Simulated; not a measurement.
The system is MoSe.

```
CELL_PARAMETERS angstrom
0.00000 2.89288 2.89288
2.89288 0.00000 2.89288
2.89288 2.89288 0.00000
ATOMIC_POSITIONS crystal
Mo 0.00000 0.00000 0.00000
Se 0.50000 0.50000 0.50000
```

The cell was built by a generator and needn't be a form met in nature.

```yaml
Program: an electronic-structure code
Task: relaxation of cell and atoms
Functional: B3LYP
Potentials_or_basis: built-in PAW
Cutoff: "420 eV (not typed: the program's choice for these potentials)"
k_mesh: 4 × 4 × 4
Occupations: fermi-dirac, width 0.05 eV
Spin: no spin polarisation
```

At the start: volume 24.21 Å³/atom.

Q: Where does the relaxation end?

A: It ends after 6 steps and the volume is 18.13 Å³/atom (-25.1 %); space group Fm-3m (No. 225, to 0.05 Å).

Step by step:
```
step  energy change (eV)  largest force (eV/Å)  volume (Å³)
   1              0.0000                0.0000        48.42
   2             -0.7131                0.0000        41.68
   3             -0.9687                0.0000        35.59
   4             -0.9734                0.0000        36.39
   5             -0.9737                0.0000        36.25
   6             -0.9721                0.0000        36.25
```

Final structure:
```cif
data_structure
_symmetry_space_group_name_H-M 'P 1'
_symmetry_Int_Tables_number 1
_cell_length_a 3.7149
_cell_length_b 3.7149
_cell_length_c 3.7149
_cell_angle_alpha 60.000
_cell_angle_beta 60.000
_cell_angle_gamma 60.000
_cell_volume 36.25
loop_
_atom_site_label
_atom_site_type_symbol
_atom_site_fract_x
_atom_site_fract_y
_atom_site_fract_z
_atom_site_occupancy
Mo1 Mo 0.00000 0.00000 0.00000 1
Se1 Se 0.50000 0.50000 0.50000 1
```

Caveat: the k mesh is coarse (spacing up to 0.47 Å⁻¹), so the values aren't converged, least of all with exact exchange; the volume moved by over 15 %; the plane-wave basis is chosen anew once the cell has moved, so the energies of steps on either side of that aren't comparable; the PAW data sets come from PBE, with cores solved anew for the run's functional, which leaves a small shift of forces and pressure.

Cost: a run of the B3LYP cell relaxation behind this (2 atoms in its input) needed 86 s on 2 threads of Intel Xeon Platinum 8259CL (Skylake/Cascade Lake), with a peak memory of 0.89 GiB. The command was `dft run input.yaml --threads 2 --pin off --max-ram 5632MiB --backend cpu --events-out ev --progress --plain --runs-dir out`. The host was shared, and the program was a development build.
